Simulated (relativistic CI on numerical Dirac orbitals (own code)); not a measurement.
# Cf⁺: one ion under different settings

Aim: see what numerical and physical settings do to the SCF, the total energy and the lowest levels of Cf⁺.

Method: Dirac-Coulomb-Breit CI, KLI orbitals optimised for each configuration, model QED (radiative potential, 1s self-energy scaled to tabulated hydrogen-like ionisation energies), numerical settings as typed. Code: relativistic CI on numerical Dirac orbitals (own code) version 3.

## 1. The atom as given

```
ion            : Cf⁺ (Cf II)
nuclear charge : 98
electrons      : 97
isotope        : A = 251
```

## 2. Usual settings

The run's settings:

```ini
atom Cf  Z=98  charge=1  electrons=97
nucleus A=251  rms_radius_fm=5.8435
hamiltonian dirac-coulomb  breit=on  qed=on  c_scale=1
orbitals kli  potential=per-configuration
slater_scale 1
correlation none
mixing on
grid step=0.0125 r_max=161.8
scf mixing=0.4 start=green max_iterations=150 tolerance=2e-08 node_fill=0.05
configurations
  [Rn] 5f10 7s
  [Rn] 5f9 7s2
  [Rn] 5f11
end
```

Command:

```console
$ python run_levels.py task.json out
```

One command runs all members of the session, one after another, from task.json.

The program writes no log. Results of the run, from its result record (rounded, main fields):

```text
{
  "status": "converged",
  "levels [i, E_cm, J2, conf, term, w_term, w_jj]": [
    [0, 0, 17, "5f10 7s", "6I", 0.8186, 0.7461],
    [1, 1859.003, 15, "5f9 7s2", "6H*", 0.7558, 0.5527],
    [2, 2034.8165, 15, "5f10 7s", "4I", 0.5919, 0.7547],
    [3, 9235.3481, 15, "5f10 7s", "6I", 0.6958, 0.8368],
    [4, 9458.1165, 13, "5f9 7s2", "6H*", 0.8629, 0.6891],
    [5, 10153.956, 13, "5f10 7s", "6I", 0.5531, 0.8042],
    [6, 10253.995, 11, "5f9 7s2", "6F*", 0.4203, 0.4774],
    [7, 10693.993, 9, "5f9 7s2", "4F*", 0.3746, 0.6401],
    [8, 12596.703, 11, "5f10 7s", "4G", 0.311, 0.7165],
    [9, 13642.184, 13, "5f10 7s", "4I", 0.4785, 0.3983],
    [10, 13768.152, 9, "5f10 7s", "2G", 0.2098, 0.745],
    [11, 13891.984, 11, "5f9 7s2", "6H*", 0.4536, 0.5683],
    [12, 13938.114, 11, "5f10 7s", "6I", 0.3536, 0.3496],
    [13, 15366.472, 9, "5f9 7s2", "6H*", 0.5681, 0.6063],
    "... 16 more rows left out ..."
  ],
  "total_energy [Ha]": -32977.998196,
  "n_levels_all": 447,
  "overlap": 2.02971e-11,
  "scf_iterations": [20, 13, 13],
  "orbital_energies [Ha]": {"1s": -4960.34, "2s": -949.307, "2p1/2": -918.443, "2p3/2": -725.426, "3s": -244.604, "3p1/2": -230.258, "3p3/2": -185.068, "3d3/2": -162.453, "3d5/2": -153.639, "4s": -64.8685, "4p1/2": -58.2197, "4p3/2": -46.0554, "4d3/2": -35.5386, "4d5/2": -33.3522, "4f5/2": -19.5099, "4f7/2": -18.9116, "5s": -14.913, "5p1/2": -12.2084, "5p3/2": -9.15419, "5d3/2": -5.19406, "5d5/2": -4.74248, "6s": -2.37007, "6p1/2": -1.57254, "6p3/2": -1.09615, "5f5/2": -0.49698, "5f7/2": -0.438785, "7s": -0.416663},
  "configurations [conf, odd, states, E_av_Ha, breit_Ha, qed_Ha]": [
    ["5f10 7s", 0, 2002, -33059.11786, 47.48, 33.86],
    ["5f9 7s2", 1, 2002, -33059.07013, 47.48, 33.87],
    ["5f11", 1, 364, -33058.99058, 47.47, 33.86]
  ],
  "scf_steps of the first configuration [iteration, E_Ha, residual, outer_eigenvalue_Ha]": [
    [1, -33021.54248, 2.5, -0.6851],
    [2, -33055.86988, 1, -0.4629],
    [3, -33058.42115, 0.476, -0.439],
    [4, -33058.61744, 0.413, -0.4557],
    [5, -33059.10887, 0.0742, -0.4515],
    [6, -33059.08194, 0.167, -0.4333],
    [7, -33059.10599, 0.0269, -0.441],
    [8, -33059.11303, 0.0134, -0.4401],
    [9, -33059.11853, 0.0136, -0.4334],
    [10, -33059.11787, 0.00902, -0.4313],
    [11, -33059.11785, 0.00702, -0.4283],
    [12, -33059.11789, 0.000813, -0.418],
    [13, -33059.11787, 0.000544, -0.4175],
    [14, -33059.11786, 0.000416, -0.4173],
    [15, -33059.11786, 8.38e-06, -0.4167],
    [16, -33059.11786, 2.56e-06, -0.4167],
    [17, -33059.11786, 3.82e-07, -0.4167],
    [18, -33059.11786, 1.05e-07, -0.4167],
    [19, -33059.11786, 3.46e-08, -0.4167],
    [20, -33059.11786, 1.69e-08, -0.4167]
  ]
}
```

Run time: 0.56 s. Hardware: 1 thread, shared host.

## 3. Potential mixing 0.7

Changes to the settings of step 2:

```diff
@@ -8,3 +8,3 @@
 grid step=0.0125 r_max=161.8
-scf mixing=0.4 start=green max_iterations=150 tolerance=2e-08 node_fill=0.05
+scf mixing=0.7 start=green max_iterations=150 tolerance=2e-08 node_fill=0.05
 configurations
```

From the record:

```text
{
  "status": "converged",
  "levels [i, E_cm, J2, conf, term, w_term]": [
    [0, 0, 17, "5f10 7s", "6I", 0.8186],
    [1, 1858.9999, 15, "5f9 7s2", "6H*", 0.7558],
    [2, 2034.8165, 15, "5f10 7s", "4I", 0.5919],
    [3, 9235.348, 15, "5f10 7s", "6I", 0.6958],
    [4, 9458.1133, 13, "5f9 7s2", "6H*", 0.8629],
    [5, 10153.956, 13, "5f10 7s", "6I", 0.5531],
    [6, 10253.992, 11, "5f9 7s2", "6F*", 0.4203],
    [7, 10693.99, 9, "5f9 7s2", "4F*", 0.3746],
    "... 22 more rows left out ..."
  ],
  "total_energy [Ha]": -32977.998196,
  "n_levels_all": 447,
  "overlap": 2.02969e-11,
  "scf_iterations": [15, 14, 16],
  "orbital_energies [Ha]": {"1s": -4960.34, "2s": -949.307, "2p1/2": -918.443, "2p3/2": -725.426, "3s": -244.604, "3p1/2": -230.258, "3p3/2": -185.068, "3d3/2": -162.453, "3d5/2": -153.639, "4s": -64.8685, "4p1/2": -58.2197, "4p3/2": -46.0554, "4d3/2": -35.5386, "4d5/2": -33.3522, "4f5/2": -19.5099, "4f7/2": -18.9116, "5s": -14.913, "5p1/2": -12.2084, "5p3/2": -9.15419, "5d3/2": -5.19406, "5d5/2": -4.74248, "6s": -2.37007, "6p1/2": -1.57254, "6p3/2": -1.09615, "5f5/2": -0.49698, "5f7/2": -0.438785, "7s": -0.416663},
  "configurations [conf, odd, states, E_av_Ha, breit_Ha, qed_Ha]": [
    ["5f10 7s", 0, 2002, -33059.11786, 47.48, 33.86],
    ["5f9 7s2", 1, 2002, -33059.07013, 47.48, 33.87],
    ["5f11", 1, 364, -33058.99058, 47.47, 33.86]
  ],
  "scf_steps of the first configuration [iteration, E_Ha, residual, outer_eigenvalue_Ha]": [
    [1, -33021.54248, 2.5, -0.6851],
    [2, -33011.35877, 3.78, -0.3705],
    [3, -33058.38822, 0.585, -0.9302],
    [4, -33058.70149, 0.605, -0.7396],
    [5, -33059.06979, 0.295, -0.6069],
    [6, -33059.07252, 0.288, -0.6012],
    [7, -33059.1191, 0.0292, -0.4386],
    [8, -33059.11875, 0.0188, -0.4307],
    [9, -33059.11796, 0.00159, -0.4177],
    [10, -33059.11789, 0.000232, -0.4167],
    [11, -33059.11785, 4.63e-05, -0.4167],
    [12, -33059.11786, 2.28e-05, -0.4167],
    [13, -33059.11786, 4.11e-06, -0.4167],
    [14, -33059.11786, 1.43e-06, -0.4167],
    [15, -33059.11786, 6.61e-09, -0.4167]
  ]
}
```

Run time: 0.55 s. Hardware: 1 thread, shared host.

## 4. End of the grid 80.9, tolerance 1e-06

Changes to the settings of step 3:

```diff
@@ -7,4 +7,4 @@
 mixing on
-grid step=0.0125 r_max=161.8
-scf mixing=0.7 start=green max_iterations=150 tolerance=2e-08 node_fill=0.05
+grid step=0.0125 r_max=80.9
+scf mixing=0.4 start=green max_iterations=150 tolerance=1e-06 node_fill=0.05
 configurations
```

From the record:

```text
{
  "status": "converged",
  "levels [i, E_cm, J2, conf, term, w_term]": [
    [0, 0, 17, "5f10 7s", "6I", 0.8186],
    [1, 1858.8889, 15, "5f9 7s2", "6H*", 0.7558],
    [2, 2034.818, 15, "5f10 7s", "4I", 0.5919],
    [3, 9235.3477, 15, "5f10 7s", "6I", 0.6958],
    [4, 9458.003, 13, "5f9 7s2", "6H*", 0.8629],
    [5, 10153.956, 13, "5f10 7s", "6I", 0.5531],
    [6, 10253.881, 11, "5f9 7s2", "6F*", 0.4203],
    [7, 10693.878, 9, "5f9 7s2", "4F*", 0.3746],
    "... 22 more rows left out ..."
  ],
  "total_energy [Ha]": -32977.998195,
  "n_levels_all": 447,
  "overlap": 2.02956e-11,
  "scf_iterations": [17, 11, 12],
  "orbital_energies [Ha]": {"1s": -4960.34, "2s": -949.307, "2p1/2": -918.443, "2p3/2": -725.426, "3s": -244.604, "3p1/2": -230.258, "3p3/2": -185.068, "3d3/2": -162.453, "3d5/2": -153.639, "4s": -64.8685, "4p1/2": -58.2197, "4p3/2": -46.0554, "4d3/2": -35.5386, "4d5/2": -33.3522, "4f5/2": -19.5099, "4f7/2": -18.9116, "5s": -14.913, "5p1/2": -12.2084, "5p3/2": -9.15419, "5d3/2": -5.19406, "5d5/2": -4.74248, "6s": -2.37007, "6p1/2": -1.57254, "6p3/2": -1.09615, "5f5/2": -0.49698, "5f7/2": -0.438785, "7s": -0.416663},
  "configurations [conf, odd, states, E_av_Ha, breit_Ha, qed_Ha]": [
    ["5f10 7s", 0, 2002, -33059.11786, 47.48, 33.86],
    ["5f9 7s2", 1, 2002, -33059.07013, 47.48, 33.87],
    ["5f11", 1, 364, -33058.99058, 47.47, 33.86]
  ],
  "scf_steps of the first configuration [iteration, E_Ha, residual, outer_eigenvalue_Ha]": [
    [1, -33021.54248, 2.5, -0.6851],
    [2, -33055.86988, 1, -0.4629],
    [3, -33058.42115, 0.476, -0.439],
    [4, -33058.61745, 0.413, -0.4557],
    [5, -33059.10887, 0.0742, -0.4515],
    [6, -33059.08194, 0.167, -0.4333],
    [7, -33059.10599, 0.0269, -0.441],
    [8, -33059.11303, 0.0134, -0.4401],
    [9, -33059.11853, 0.0136, -0.4334],
    [10, -33059.11787, 0.00902, -0.4313],
    [11, -33059.11785, 0.00702, -0.4283],
    [12, -33059.11789, 0.000813, -0.418],
    [13, -33059.11787, 0.000544, -0.4175],
    [14, -33059.11786, 0.000416, -0.4173],
    [15, -33059.11786, 8.37e-06, -0.4167],
    [16, -33059.11786, 2.56e-06, -0.4167],
    [17, -33059.11786, 3.82e-07, -0.4167]
  ]
}
```

It took 0.51 s on 1 thread, shared host.

## 5. Nuclear radius 6.4278, potential mixing 0.05

The run's settings:

```ini
atom Cf  Z=98  charge=1  electrons=97
nucleus A=251  rms_radius_fm=6.4278
hamiltonian dirac-coulomb  breit=on  qed=on  c_scale=1
orbitals kli  potential=per-configuration
slater_scale 1
correlation none
mixing on
grid step=0.0125 r_max=161.8
scf mixing=0.05 start=green max_iterations=150 tolerance=2e-08 node_fill=0.05
configurations
  [Rn] 5f10 7s
  [Rn] 5f9 7s2
  [Rn] 5f11
end
```

From the record:

```text
{
  "status": "converged",
  "levels [i, E_cm, J2, conf, term, w_term]": [
    [0, 0, 17, "5f10 7s", "6I", 0.8186],
    [1, 1911.7526, 15, "5f9 7s2", "6H*", 0.7558],
    [2, 2033.1855, 15, "5f10 7s", "4I", 0.592],
    [3, 9235.7611, 15, "5f10 7s", "6I", 0.6959],
    [4, 9511.6764, 13, "5f9 7s2", "6H*", 0.8629],
    [5, 10154.085, 13, "5f10 7s", "6I", 0.5528],
    [6, 10307.333, 11, "5f9 7s2", "6F*", 0.4203],
    [7, 10747.222, 9, "5f9 7s2", "4F*", 0.3746],
    "... 22 more rows left out ..."
  ],
  "total_energy [Ha]": -32973.431145,
  "n_levels_all": 447,
  "overlap": 2.03012e-11,
  "scf_iterations": [135, 45, 42],
  "orbital_energies [Ha]": {"1s": -4958.56, "2s": -948.987, "2p1/2": -918.414, "2p3/2": -725.436, "3s": -244.528, "3p1/2": -230.25, "3p3/2": -185.071, "3d3/2": -162.456, "3d5/2": -153.641, "4s": -64.8475, "4p1/2": -58.2178, "4p3/2": -46.0564, "4d3/2": -35.5395, "4d5/2": -33.3531, "4f5/2": -19.5106, "4f7/2": -18.9123, "5s": -14.9073, "5p1/2": -12.2079, "5p3/2": -9.15447, "5d3/2": -5.19428, "5d5/2": -4.74268, "6s": -2.36894, "6p1/2": -1.57246, "6p3/2": -1.0962, "5f5/2": -0.497061, "5f7/2": -0.438859, "7s": -0.416545},
  "configurations [conf, odd, states, E_av_Ha, breit_Ha, qed_Ha]": [
    ["5f10 7s", 0, 2002, -33054.44283, 47.46, 33.78],
    ["5f9 7s2", 1, 2002, -33054.39484, 47.46, 33.78],
    ["5f11", 1, 364, -33054.31573, 47.45, 33.78]
  ],
  "scf_steps of the first configuration [iteration, E_Ha, residual, outer_eigenvalue_Ha]": [
    [1, -33016.88323, 2.5, -0.6848],
    [2, -33023.26244, 2.29, -0.6488],
    [3, -33037.71476, 1.79, -0.4208],
    [4, -33035.73671, 1.91, -0.4199],
    [5, -33021.78507, 2.65, -0.4154],
    [6, -33021.09688, 2.69, -0.4039],
    [7, -33052.47217, 0.739, -0.1653],
    [8, -33053.2424, 0.582, -0.1294],
    [9, -33053.57526, 0.498, -0.1567],
    [10, -33054.38219, 0.224, -0.3786],
    ["...", "...", "...", "..."],
    [126, -33054.44283, 2.27e-08, -0.4165],
    [127, -33054.44283, 2.75e-08, -0.4165],
    [128, -33054.44283, 2.95e-08, -0.4165],
    [129, -33054.44283, 3.01e-08, -0.4165],
    [130, -33054.44283, 3.01e-08, -0.4165],
    [131, -33054.44283, 2.68e-08, -0.4165],
    [132, -33054.44283, 2.29e-08, -0.4165],
    [133, -33054.44283, 2.31e-08, -0.4165],
    [134, -33054.44283, 2.02e-08, -0.4165],
    [135, -33054.44283, 1.8e-08, -0.4165]
  ]
}
```

Run time: 1.5 s. Hardware: 1 thread, shared host.

The changed nuclear radius is not that of the isotope named.

(Part 1 of 2 ends here.)
